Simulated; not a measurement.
**TiCd: one candidate structure**

Aim: relax TiCd from this start, CuAu (L1_0) type (P4/mmm, No. 123), and see where it ends.

Method: DFT PBE, scalar-relativistic, plane waves, PAW.

## 1. Starting point

The structure is tetragonal, space group P4/mmm (No. 123). The conventional cell has a = 3.090 Å, b = 3.090 Å, c = 4.050 Å, α = 90.00°, β = 90.00°, γ = 90.00°. Ti (site symmetry 4/mmm) has 8 Cd at 2.98 Å and 4 Ti at 3.09 Å as nearest neighbours. Cd (site symmetry 4/mmm) has 8 Ti at 2.98 Å and 4 Cd at 3.09 Å as nearest neighbours.

As a file:

```xyz
2
Lattice="3.0898 0.0000 0.0000 0.0000 3.0898 0.0000 0.0000 0.0000 4.0499" Properties=species:S:1:pos:R:3 pbc="T T T"
Ti    1.5449    1.5449    2.0249
Cd    0.0000    0.0000    0.0000
```

## 2. Probe: one point at the start

Input file input.yaml:

```yaml
crystal:
  lattice:
    - [3.0898364565, 0.0, 0.0]
    - [0.0, 3.0898364565, 0.0]
    - [0.0, 0.0, 4.049892784]
  atoms:
    - { symbol: Ti, position: [0.5, 0.5, 0.5] }
    - { symbol: Cd, position: [0.0, 0.0, 0.0] }
basis:
  ecutwfc: 420
kpoints:
  mp_grid: { grid: [6, 6, 4] }
hamiltonian:
  xc: pbe
scf:
  occupations: { method: gaussian, width: 0.1 }
  lower_state_search: "off"
output:
  forces: true
  stress: true
  eigenvalues: true
```

Command:

```bash
> dft run input.yaml --threads 1 --pin off --max-ram 2560MiB --backend cpu --events-out ev --progress --plain --runs-dir out
```

Output, cut to the lines that bear on the results:

```text
[...]
SCF converged after 6 iterations
Free energy (F): -10754.017127 eV
[...]
E sigma→0 (E₀):  -10754.010101 eV
Entropy (-TS):   -0.014052 eV (-7.026 meV/atom)
Fermi energy:    13.939301 eV
[...]
--- Forces (eV/Å), atoms counted from 1 ---
  atom   1  Ti     0.00000000     0.00000000     0.00000000
  atom   2  Cd    -0.00000000    -0.00000000     0.00000000
[...]
--- Stress (GPa, compression-positive) ---
       -2.996989       0.000000       0.000000
        0.000000      -2.996989       0.000000
        0.000000       0.000000      -1.404545
  P = ⅓ Tr σ = -2.4662 GPa (-24.662 kbar)
--- Band table (eV; the first three rows and the last of 30) ---
  k-point 0: bands = ["-88.4764", "-49.5056", "-49.5056", "-49.5051", "-43.0858", "-19.4356", "-19.1864", "-19.1864", "4.9576", "5.1653", "5.7949", "5.7949", "6.0223", "6.3048", "13.4974", "13.5485", "15.6349", "15.7511", "15.7511", "16.3102"]
[...]
```

It took 1.9 s on 1 thread of Intel Xeon Platinum 8488C (Sapphire Rapids), shared host; peak memory 0.35 GiB.

Read-out: pressure -2.5 GPa, largest force 0.00 eV/Å, gap on this mesh none (metal). The gap decides the next run's mesh: 18×18×14 points.

## 3. The relaxation

Changes to input.yaml since step 2:

```diff
@@ -11,3 +11,3 @@
 kpoints:
-  mp_grid: { grid: [6, 6, 4] }
+  mp_grid: { grid: [18, 18, 14] }
 hamiltonian:
@@ -16,3 +16,2 @@
   occupations: { method: gaussian, width: 0.1 }
-  lower_state_search: "off"
 output:
@@ -21 +20,6 @@
   eigenvalues: true
+relax:
+  adjacent_minimum: "off"
+  f_tol: 0.01
+  max_steps: 80
+  cell: { stress_tol: 0.05 }
```

Command:

```bash
> dft run input.yaml --threads 1 --pin off --max-ram 2560MiB --backend cpu --events-out ev --progress --plain --runs-dir out
```

Output:

```text
Warning: RAYON_NUM_THREADS=1 ignored (pool sized by the plan → 1); use --threads N
Engine: dft, x86_64-unknown-linux-gnu
Pseudopotentials: kind: paw
Pseudopotential: Ti, paw, valence charge 12, recommended cutoff 420 eV (normal), Ti.paw
Pseudopotential: Cd, paw, valence charge 20, recommended cutoff 420 eV (normal), Cd.paw
Functional definition: PBE
  parameter kappa = 0.804
  parameter beta = 0.06672455060314922
  exchange = pbe_x(kappa = kappa, mu = beta*pi^2/3)
  correlation = pbe_c(beta = beta)
Crystal: 2 atoms, lattice volume = 38.665 Å³
Basis set: ecut = 420 eV, 773 PW (Γ), exchange–correlation on 48×48×60 points (8 copies of the dense FFT grid, shifted against one another)
Bands: 20, of which v1, the nominal top of the filled ones, is band 16 counted from 1 (15 counted from 0)
Symmetry: 16 space group operations
Space group: P4/mmm (ITA 123), of the structure as read, at distance tolerance 3.4e-5 Å
k-points: 440 of 4536
Non-local potential: Ti, projectors of the file, l = 0: 3, l = 1: 2, l = 2: 3, l = 3: 1
Non-local potential: Cd, projectors of the file, l = 0: 3, l = 1: 2, l = 2: 2, l = 3: 1
PAW form: soft (Blöchl's): semilocal exchange-correlation on the pseudo side does not see the compensation charge
PAW one-centre angular grid: Ti, 590 points (default); XC on 64 Gauss nodes
PAW one-centre angular grid: Cd, 590 points (default); XC on 64 Gauss nodes
Initial density: superposition of atomic densities (neutral atoms: chi_scale 0, normalization atom), corrected by the library's trained network
Initial wavefunctions: pseudopotential atomic-orbital guess
Functional: x = pbe(κ = 0.804, μ = 0.2195149727645171), c = pbe(β = 0.06672455060314922)
SCF iter   1: F=—  HF=-10754.017273 eV  |F-HF|=—  |Δ(HF+E_count)|=         —  Δρ=2.53e-3  dr2=2.52e-3  ethr=1.77e-3  ⟨swp⟩=4.1  Hψ=33117  notcnv=0
preconditioner: auto → Kerker (q_TF=auto, 2.644 Å⁻¹)  [metal: Δε(μ)=0.005 eV  Ē_g=7.750 eV  σ=0.100 eV  W_gap=0.03  n_scr=14 (ndim 8)  ℏωp=23.9 eV  f_vac=0.000  D(μ)=2.84/eV (n_scr^D=28)]
SCF iter   2: F=—  HF=-10754.017329 eV  |F-HF|=—  |Δ(HF+E_count)|=   5.64e-5  Δρ=9.78e-4  dr2=2.42e-4  ethr=7.87e-6  ⟨swp⟩=2.0  Hψ=13475  notcnv=0
SCF iter   3: F=—  HF=-10754.017359 eV  |F-HF|=—  |Δ(HF+E_count)|=   3.00e-5  Δρ=4.51e-4  dr2=6.66e-5  ethr=7.56e-7  ⟨swp⟩=1.2  Hψ=8936  notcnv=0
SCF iter   4: F=—  HF=-10754.017364 eV  |F-HF|=—  |Δ(HF+E_count)|=   4.37e-6  Δρ=1.26e-4  dr2=6.75e-6  ethr=2.08e-7  ⟨swp⟩=2.0  Hψ=9874  notcnv=0
SCF iter   5: F=—  HF=-10754.017363 eV  |F-HF|=—  |Δ(HF+E_count)|=   3.29e-7  Δρ=3.21e-5  dr2=5.93e-7  ethr=2.11e-8  ⟨swp⟩=2.0  Hψ=9846  notcnv=0
SCF iter   6: F=-10754.017363 eV  HF=-10754.017363 eV  |F-HF|=3.14e-8  |Δ(HF+E_count)|=   7.09e-8  Δρ=1.25e-5  dr2=5.33e-8  ethr=3.13e-10  ⟨swp⟩=4.4  Hψ=30292  notcnv=0
SCF 1 converged in 6 iterations: F = -10754.017363 eV  dr2 = 5.33e-8
relax step   1: F+E_penalty+E_count = -10754.01736314 eV  Δ(F+E_penalty+E_count) = +0.000e0 eV  max|allowed force component| = 1.262e-29 eV/Å  Δτ_max = 0.0000 Å  P = -2.457 GPa  Ω = 38.665 Å³  (6 SCF iters, dr2 threshold 1.00e-7 eV, accepted)
Crystal: 2 atoms, lattice volume = 36.610 Å³
Basis set: ecut = 420 eV, 697 PW (Γ), exchange–correlation on 48×48×60 points (8 copies of the dense FFT grid, shifted against one another)
Initial density: handed on by an earlier stage of this run
Initial wavefunctions: those handed on with the density
iter 1 solved again at ethr=1.12e-4 eV; its pass at ethr=3.10e-3 eV (dr2=3.57e-2 eV) is discarded
SCF iter   1: F=—  HF=-10754.046173 eV  |F-HF|=—  |Δ(HF+E_count)|=         —  Δρ=6.72e-3  dr2=3.59e-2  ethr=1.12e-4  ⟨swp⟩=1.0  Hψ=45739  notcnv=0
preconditioner: auto → Kerker (q_TF=auto, 2.668 Å⁻¹)  [metal: Δε(μ)=0.001 eV  Ē_g=7.822 eV  σ=0.100 eV  W_gap=0.01  n_scr=14 (ndim 8)  ℏωp=24.5 eV  f_vac=0.000  D(μ)=2.81/eV (n_scr^D=36)]
SCF iter   2: F=—  HF=-10754.039662 eV  |F-HF|=—  |Δ(HF+E_count)|=   6.51e-3  Δρ=2.99e-3  dr2=8.45e-3  ethr=1.12e-4  ⟨swp⟩=1.9  Hψ=10524  notcnv=0
SCF iter   3: F=—  HF=-10754.037433 eV  |F-HF|=—  |Δ(HF+E_count)|=   2.23e-3  Δρ=1.32e-3  dr2=1.85e-3  ethr=2.64e-5  ⟨swp⟩=2.0  Hψ=9950  notcnv=0
SCF iter   4: F=—  HF=-10754.036914 eV  |F-HF|=—  |Δ(HF+E_count)|=   5.19e-4  Δρ=4.91e-4  dr2=1.06e-4  ethr=5.79e-6  ⟨swp⟩=1.9  Hψ=10561  notcnv=0
SCF iter   5: F=—  HF=-10754.036901 eV  |F-HF|=—  |Δ(HF+E_count)|=   1.37e-5  Δρ=1.73e-4  dr2=1.12e-5  ethr=3.32e-7  ⟨swp⟩=2.2  Hψ=14203  notcnv=0
SCF iter   6: F=—  HF=-10754.036899 eV  |F-HF|=—  |Δ(HF+E_count)|=   1.75e-6  Δρ=6.18e-5  dr2=1.05e-6  ethr=3.50e-8  ⟨swp⟩=2.0  Hψ=12189  notcnv=0
SCF iter   7: F=-10754.036899 eV  HF=-10754.036899 eV  |F-HF|=1.31e-8  |Δ(HF+E_count)|=   1.07e-7  Δρ=1.23e-5  dr2=4.49e-8  ethr=6.25e-10  ⟨swp⟩=5.0  Hψ=35355  notcnv=0
SCF 2 converged in 7 iterations: F = -10754.036899 eV  dr2 = 4.49e-8
relax step   2: F+E_penalty+E_count = -10754.03689885 eV  Δ(F+E_penalty+E_count) = -1.954e-2 eV  max|allowed force component| = 2.367e-29 eV/Å  Δτ_max = 0.0000 Å  P = +2.515 GPa  Ω = 36.610 Å³  energy of the carried Pulay correction = +5.266e-4 eV  (7 SCF iters, dr2 threshold 2.00e-7 eV, accepted)
Crystal: 2 atoms, lattice volume = 37.196 Å³
iter 1 solved again at ethr=8.06e-6 eV; its pass at ethr=3.10e-3 eV (dr2=2.58e-3 eV) is discarded
SCF iter   1: F=—  HF=-10754.048581 eV  |F-HF|=—  |Δ(HF+E_count)|=         —  Δρ=2.08e-3  dr2=2.60e-3  ethr=8.06e-6  ⟨swp⟩=1.0  Hψ=46590  notcnv=0
preconditioner: auto → Kerker (q_TF=auto, 2.661 Å⁻¹)  [metal: Δε(μ)=0.003 eV  Ē_g=7.962 eV  σ=0.100 eV  W_gap=0.02  n_scr=14 (ndim 8)  ℏωp=24.4 eV  f_vac=0.000  D(μ)=2.93/eV (n_scr^D=36)]
SCF iter   2: F=—  HF=-10754.048042 eV  |F-HF|=—  |Δ(HF+E_count)|=   5.39e-4  Δρ=7.84e-4  dr2=3.31e-4  ethr=8.06e-6  ⟨swp⟩=2.3  Hψ=12246  notcnv=0
SCF iter   3: F=—  HF=-10754.047943 eV  |F-HF|=—  |Δ(HF+E_count)|=   9.89e-5  Δρ=3.82e-4  dr2=7.83e-5  ethr=1.03e-6  ⟨swp⟩=2.4  Hψ=12849  notcnv=0
SCF iter   4: F=—  HF=-10754.047911 eV  |F-HF|=—  |Δ(HF+E_count)|=   3.22e-5  Δρ=1.18e-4  dr2=4.31e-6  ethr=2.45e-7  ⟨swp⟩=2.1  Hψ=12097  notcnv=0
SCF iter   5: F=—  HF=-10754.047910 eV  |F-HF|=—  |Δ(HF+E_count)|=   7.31e-7  Δρ=3.52e-5  dr2=2.63e-7  ethr=1.35e-8  ⟨swp⟩=2.1  Hψ=13801  notcnv=0
SCF iter   6: F=-10754.047910 eV  HF=-10754.047910 eV  |F-HF|=7.23e-9  |Δ(HF+E_count)|=   2.89e-8  Δρ=8.92e-6  dr2=2.49e-8  ethr=6.25e-10  ⟨swp⟩=5.0  Hψ=33583  notcnv=0
SCF 3 converged in 6 iterations: F = -10754.047910 eV  dr2 = 2.49e-8
relax step   3: F+E_penalty+E_count = -10754.04791003 eV  Δ(F+E_penalty+E_count) = -1.101e-2 eV  max|allowed force component| = 5.522e-30 eV/Å  Δτ_max = 0.0000 Å  P = +0.853 GPa  Ω = 37.196 Å³  energy of the carried Pulay correction = +3.630e-4 eV  (6 SCF iters, dr2 threshold 2.00e-7 eV, accepted)
Crystal: 2 atoms, lattice volume = 37.459 Å³
Basis set: ecut = 420 eV, 707 PW (Γ), exchange–correlation on 48×48×60 points (8 copies of the dense FFT grid, shifted against one another)
iter 1 solved again at ethr=5.96e-6 eV; its pass at ethr=3.10e-3 eV (dr2=1.91e-3 eV) is discarded
SCF iter   1: F=—  HF=-10754.054622 eV  |F-HF|=—  |Δ(HF+E_count)|=         —  Δρ=2.22e-3  dr2=1.90e-3  ethr=5.96e-6  ⟨swp⟩=1.7  Hψ=47455  notcnv=0
preconditioner: auto → Kerker (q_TF=auto, 2.658 Å⁻¹)  [metal: Δε(μ)=0.005 eV  Ē_g=7.933 eV  σ=0.100 eV  W_gap=0.03  n_scr=14 (ndim 8)  ℏωp=24.3 eV  f_vac=0.000  D(μ)=3.10/eV (n_scr^D=36)]
SCF iter   2: F=—  HF=-10754.054236 eV  |F-HF|=—  |Δ(HF+E_count)|=   3.85e-4  Δρ=1.12e-3  dr2=6.15e-4  ethr=5.95e-6  ⟨swp⟩=2.3  Hψ=11509  notcnv=0
SCF iter   3: F=—  HF=-10754.054093 eV  |F-HF|=—  |Δ(HF+E_count)|=   1.43e-4  Δρ=4.28e-4  dr2=1.04e-4  ethr=1.92e-6  ⟨swp⟩=2.0  Hψ=9934  notcnv=0
SCF iter   4: F=—  HF=-10754.054044 eV  |F-HF|=—  |Δ(HF+E_count)|=   4.89e-5  Δρ=1.41e-4  dr2=1.46e-5  ethr=3.26e-7  ⟨swp⟩=2.2  Hψ=12401  notcnv=0
SCF iter   5: F=—  HF=-10754.054041 eV  |F-HF|=—  |Δ(HF+E_count)|=   3.31e-6  Δρ=5.32e-5  dr2=9.95e-7  ethr=4.56e-8  ⟨swp⟩=2.0  Hψ=10121  notcnv=0
SCF iter   6: F=-10754.054041 eV  HF=-10754.054041 eV  |F-HF|=2.93e-8  |Δ(HF+E_count)|=   2.03e-8  Δρ=1.90e-5  dr2=8.83e-8  ethr=6.25e-10  ⟨swp⟩=5.1  Hψ=38774  notcnv=0
SCF 4 converged in 6 iterations: F = -10754.054041 eV  dr2 = 8.83e-8
relax step   4: F+E_penalty+E_count = -10754.05404078 eV  Δ(F+E_penalty+E_count) = -6.131e-3 eV  max|allowed force component| = 3.865e-29 eV/Å  Δτ_max = 0.0000 Å  P = +0.089 GPa  Ω = 37.459 Å³  energy of the carried Pulay correction = +2.775e-4 eV  (6 SCF iters, dr2 threshold 2.00e-7 eV, accepted)
Crystal: 2 atoms, lattice volume = 37.491 Å³
iter 1 solved again at ethr=3.58e-8 eV; its pass at ethr=3.10e-3 eV (dr2=1.15e-5 eV) is discarded
SCF iter   1: F=—  HF=-10754.054067 eV  |F-HF|=—  |Δ(HF+E_count)|=         —  Δρ=1.37e-4  dr2=9.23e-6  ethr=3.58e-8  ⟨swp⟩=2.7  Hψ=43672  notcnv=0
preconditioner: auto → Kerker (q_TF=auto, 2.657 Å⁻¹)  [metal: Δε(μ)=0.001 eV  Ē_g=7.909 eV  σ=0.100 eV  W_gap=0.00  n_scr=14 (ndim 8)  ℏωp=24.3 eV  f_vac=0.000  D(μ)=3.14/eV (n_scr^D=36)]
SCF iter   2: F=—  HF=-10754.054052 eV  |F-HF|=—  |Δ(HF+E_count)|=   1.54e-5  Δρ=5.21e-5  dr2=1.18e-6  ethr=2.88e-8  ⟨swp⟩=2.0  Hψ=12237  notcnv=0
SCF iter   3: F=—  HF=-10754.054051 eV  |F-HF|=—  |Δ(HF+E_count)|=   3.31e-7  Δρ=2.46e-5  dr2=2.86e-7  ethr=3.67e-9  ⟨swp⟩=2.5  Hψ=12940  notcnv=0
SCF iter   4: F=-10754.054051 eV  HF=-10754.054051 eV  |F-HF|=1.68e-8  |Δ(HF+E_count)|=   7.48e-8  Δρ=8.16e-6  dr2=2.96e-8  ethr=1.49e-10  ⟨swp⟩=3.0  Hψ=34311  notcnv=0
SCF 5 converged in 4 iterations: F = -10754.054051 eV  dr2 = 2.96e-8
relax step   5: F+E_penalty+E_count = -10754.05405114 eV  Δ(F+E_penalty+E_count) = -1.036e-5 eV  max|allowed force component| = 4.733e-29 eV/Å  Δτ_max = 0.0000 Å  P = +0.008 GPa  Ω = 37.491 Å³  energy of the carried Pulay correction = +2.686e-4 eV  (4 SCF iters, dr2 threshold 4.76e-8 eV, accepted)
Basis set: ecut = 420 eV, 707 PW (Γ), exchange–correlation on 40×40×60 points (8 copies of the dense FFT grid, shifted against one another)
Initial wavefunctions: pseudopotential atomic-orbital guess (no wavefunctions were taken with the density)
iter 1 solved again at ethr=6.04e-9 eV; its pass at ethr=3.10e-3 eV (dr2=1.93e-6 eV) is discarded
SCF iter   1: F=—  HF=-10754.053674 eV  |F-HF|=—  |Δ(HF+E_count)|=         —  Δρ=2.21e-4  dr2=1.35e-6  ethr=6.04e-9  ⟨swp⟩=3.0  Hψ=55902  notcnv=0
preconditioner: auto → Kerker (q_TF=auto, 2.657 Å⁻¹)  [metal: Δε(μ)=0.001 eV  Ē_g=7.907 eV  σ=0.100 eV  W_gap=0.00  n_scr=14 (ndim 8)  ℏωp=24.3 eV  f_vac=0.000  D(μ)=3.14/eV (n_scr^D=36)]
SCF iter   2: F=—  HF=-10754.053725 eV  |F-HF|=—  |Δ(HF+E_count)|=   5.06e-5  Δρ=1.14e-4  dr2=4.02e-7  ethr=4.23e-9  ⟨swp⟩=2.4  Hψ=14352  notcnv=0
SCF iter   3: F=—  HF=-10754.053735 eV  |F-HF|=—  |Δ(HF+E_count)|=   1.01e-5  Δρ=1.68e-5  dr2=2.73e-8  ethr=1.26e-9  ⟨swp⟩=2.0  Hψ=12292  notcnv=0
SCF iter   4: F=—  HF=-10754.053735 eV  |F-HF|=—  |Δ(HF+E_count)|=   1.47e-7  Δρ=2.81e-6  dr2=1.68e-9  ethr=8.52e-11  ⟨swp⟩=2.0  Hψ=13751  notcnv=0
SCF iter   5: F=—  HF=-10754.053735 eV  |F-HF|=—  |Δ(HF+E_count)|=  4.62e-10  Δρ=1.20e-6  dr2=6.62e-10  ethr=5.26e-12  ⟨swp⟩=3.0  Hψ=15633  notcnv=0
SCF iter   6: F=—  HF=-10754.053735 eV  |F-HF|=—  |Δ(HF+E_count)|=  1.42e-10  Δρ=5.75e-7  dr2=1.36e-10  ethr=2.07e-12  ⟨swp⟩=1.7  Hψ=9312  notcnv=0
SCF iter   7: F=-10754.053735 eV  HF=-10754.053735 eV  |F-HF|=1.82e-12  |Δ(HF+E_count)|=  8.55e-11  Δρ=1.36e-7  dr2=8.53e-12  ethr=1.00e-12  ⟨swp⟩=4.0  Hψ=36759  notcnv=0
SCF 6 converged in 7 iterations: F = -10754.053735 eV  dr2 = 8.53e-12
relax step   6: F+E_penalty+E_count = -10754.05373499 eV  Δ(F+E_penalty+E_count) = +3.162e-4 eV  max|allowed force component| = 2.662e-29 eV/Å  Δτ_max = 0.0000 Å  P = +0.014 GPa  Ω = 37.491 Å³  stress off target by 1.99e-2 GPa  SCF on the basis re-selected at this cell (its energy is not comparable with the rows above)  (7 SCF iters)
basis re-selected at this cell: Δ(F+E_penalty+E_count) = +3.162e-4 eV, ΔP = +0.006 GPa vs the last step (what re-selecting the basis moved, of the pressure what is left beyond the Pulay correction that the steps carried, after the strain that the cell walked since its last selection, with what the two solves' SCF thresholds leave and, on support functions, any second-order correction that the steps lacked; it is no measure of the basis error at this ecutwfc). The dense FFT grid was sized anew with the basis: this SCF ran on 20×20×30 points, the steps before it on 24×24×30, so part of this shift can come from that change (see relax.cell in the input reference). This SCF's stress stands 1.99e-2 GPa from its target on what of the cell is left free (relax.cell.stress_tol is 5.00e-2 GPa) and its largest allowed force component is 2.66e-29 eV/Å (relax.f_tol is 1.00e-2 eV/Å): within both
SCF converged after 7 iterations
Free energy (F): -10754.053735 eV
Harris-Foulkes:  -10754.053735 eV  (|F-HF|=1.82e-12)
Internal energy: -10754.038052 eV  (E = F + TS)
E sigma→0 (E₀):  -10754.045893 eV
Entropy (-TS):   -0.015683 eV (-7.842 meV/atom)
Fermi energy:    14.508330 eV
--- Per-component energies (eV) ---
  E_band       = -532.837399
  E_kinetic    = 776.168687
  E_local      = -3778.899664  (includes V_loc(G=0)·N_el)
  E_nonlocal   = 39.749817
  E_hartree    = 1740.510287
  E_xc         = -275.184448
  E_vxc        = -344.966928  (∫ρ·V_xc dr)
  E_paw        = -5127.836218  (= ΣΔE_a)
  E_vpaw       = -705.910065  (= ΣTr[D̂ρ^β])
  E_aug_tail   = 0.000123  (compensation charges beyond the density's cutoff)
  E_ewald      = -4128.546636
  E_smearing   = -0.015683  (= −TS)
  E_closure    = 0.000000  (closes the sum)
  Σ components = -10754.053735   (vs F -10754.053735, Δ=0.00e0)
--- Forces (eV/Å), atoms counted from 1 ---
  atom   1  Ti     0.00000000     0.00000000     0.00000000
  atom   2  Cd    -0.00000000    -0.00000000     0.00000000
  max |Σ_I F_I| component: 2.80e-29 eV/Å
--- Stress (GPa, compression-positive) ---
        0.010750      -0.000000       0.000000
       -0.000000       0.010750       0.000000
        0.000000       0.000000       0.019934
  P = ⅓ Tr σ = 0.0138 GPa (0.138 kbar)
--- Band table (eV; the first three rows and the last of 440) ---
  k-point 0: bands = ["-88.0348", "-49.0633", "-49.0633", "-49.0475", "-42.4306", "-18.8266", "-18.4603", "-18.4603", "5.1974", "5.4892", "6.3177", "6.3177", "6.5909", "6.6786", "13.7183", "13.9828", "15.0873", "16.4945", "16.4945", "17.2470"]
  k-point 1: bands = ["-88.0348", "-49.0633", "-49.0633", "-49.0475", "-42.4305", "-18.8271", "-18.4603", "-18.4603", "5.1986", "5.4935", "6.3188", "6.3188", "6.5911", "6.7284", "13.5225", "13.9776", "15.0882", "16.4716", "16.4716", "17.2460"]
  k-point 2: bands = ["-88.0348", "-49.0633", "-49.0633", "-49.0476", "-42.4305", "-18.8283", "-18.4604", "-18.4604", "5.2019", "5.5056", "6.3218", "6.3218", "6.5916", "6.8769", "13.0112", "13.9630", "15.0859", "16.4090", "16.4090", "17.2430"]
  k-point 439: bands = ["-88.0302", "-49.0994", "-49.0994", "-49.0413", "-42.3652", "-18.7668", "-18.7238", "-18.7238", "5.3461", "5.7667", "5.7667", "6.4789", "7.0319", "12.6772", "13.2356", "13.2356", "16.1391", "17.9534", "18.2068", "20.0070"]
--- Relaxed structure (5 steps of the walk, 5 accepted, 1 SCFs on fresh bases) ---
  F+E_penalty+E_count = -10754.05373499 eV   max|allowed force component| = 2.662e-29 eV/Å   (the final SCF, on the basis selected at the relaxed cell)
  cell:  # Å, volume = 37.4906 Å³
    - [2.957132177566968, -2.1997896498915643e-35, 0.0]
    - [-2.1997896498915643e-35, 2.957132177566968, 0.0]
    - [0.0, 0.0, 4.287271565702156]
  atoms:
    - { symbol: Ti, position: [0.49999999999999994, 0.49999999999999994, 0.5] }
    - { symbol: Cd, position: [1.9692741035688607e-33, 1.9478477780107427e-36, 0.0] }
```

Wall time 81 s (1 thread of Intel Xeon Platinum 8488C (Sapphire Rapids), shared host); peak memory 0.66 GiB.

Relaxation path:

```
step  energy from step 1 (eV/cell)  largest force component (eV/Å)  pressure (GPa)  volume (Å³)
   1                        0.0000                          0.0000           -2.46        38.66
   2                       -0.0195                          0.0000            2.52        36.61
   3                       -0.0305                          0.0000            0.85        37.20
   4                       -0.0367                          0.0000            0.09        37.46
   5                       -0.0367                          0.0000            0.01        37.49
   6                       -0.0364                          0.0000            0.01        37.49
```

Step 1 is the start. Step 6 repeats the geometry before it on a plane-wave basis chosen anew for that cell, so its energy need not be comparable with the rows above.

|  | before | after | change |
| --- | --- | --- | --- |
| a (Å) | 3.090 | 2.957 | -4.3 % |
| b (Å) | 3.090 | 2.957 | -4.3 % |
| c (Å) | 4.050 | 4.287 | +5.9 % |
| volume (Å³/atom) | 19.33 | 18.75 | -3.0 % |
| shortest distance (Å) | 2.979 | 2.957 | -0.7 % |
| space group (0.01 Å) | P4/mmm | P4/mmm | same |

The run keeps the 16 symmetry operations of the start, so it could not have lowered the symmetry.

(Continued in part 2 of 2.)
